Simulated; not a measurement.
# RbBH4: the cost of one run

Method: DFT PBE, scalar-relativistic, plane waves, PAW.

## 1. The system as given

Symmetry: C222, No. 21, orthorhombic system. Conventional cell: a = 5.134 Å, b = 5.368 Å, c = 3.910 Å, α = 90.00°, β = 90.00°, γ = 90.00°. Rb (site symmetry 222) has 8 H at 2.42 to 2.49 Å as nearest neighbours. B (site symmetry 222) has 4 H at 1.12 Å as nearest neighbours. H (site symmetry 1) is surrounded by 1 B at 1.12 Å.

As a file:

```cif
data_structure
_symmetry_space_group_name_H-M 'C222'
_symmetry_Int_Tables_number 21
_cell_length_a 5.1343
_cell_length_b 5.3679
_cell_length_c 3.9098
_cell_angle_alpha 90.000
_cell_angle_beta 90.000
_cell_angle_gamma 90.000
_cell_volume 107.76
loop_
_atom_site_label
_atom_site_type_symbol
_atom_site_symmetry_multiplicity
_atom_site_Wyckoff_symbol
_atom_site_fract_x
_atom_site_fract_y
_atom_site_fract_z
_atom_site_occupancy
Rb1 Rb 2 a 0.00000 0.00000 0.00000 1
B1 B 2 c 0.50000 0.00000 0.50000 1
H1 H 8 l 0.62100 0.88000 0.67300 1
```

Source of the structure: the Crystallography Open Database.

(A quick probe on a coarse mesh, which set the mesh and smearing, is not shown.)

## 3. A loose first relaxation

input.yaml

```yaml
crystal:
  lattice:
    - [2.56715, -2.68395, 0.0]
    - [2.56715, 2.68395, 0.0]
    - [0.0, 0.0, 3.9098]
  atoms:
    - { symbol: Rb, position: [0.0, 0.0, 0.0] }
    - { symbol: B, position: [0.5, 0.5, 0.5] }
    - { symbol: H, position: [0.741, 0.501, 0.673] }
    - { symbol: H, position: [0.259, 0.499, 0.673] }
    - { symbol: H, position: [0.499, 0.259, 0.327] }
    - { symbol: H, position: [0.501, 0.741, 0.327] }
basis:
  ecutwfc: 420
kpoints:
  mp_grid: { grid: [6, 6, 6] }
hamiltonian:
  xc: pbe
scf:
  occupations: { method: gaussian, width: 0.1 }
output:
  forces: true
  stress: true
  eigenvalues: true
relax:
  adjacent_minimum: "off"
  f_tol: 0.05
  max_steps: 80
  cell: { stress_tol: 0.5 }
```

On the command line:

```sh
$ dft run input.yaml --threads 1 --pin off --max-ram 2560MiB --backend cpu --events-out ev --progress --plain --runs-dir out
```

What time and memory should one allow on 1 thread of Arm Neoverse V2, shared host?

About 37 s, with a peak of 0.38 GiB.
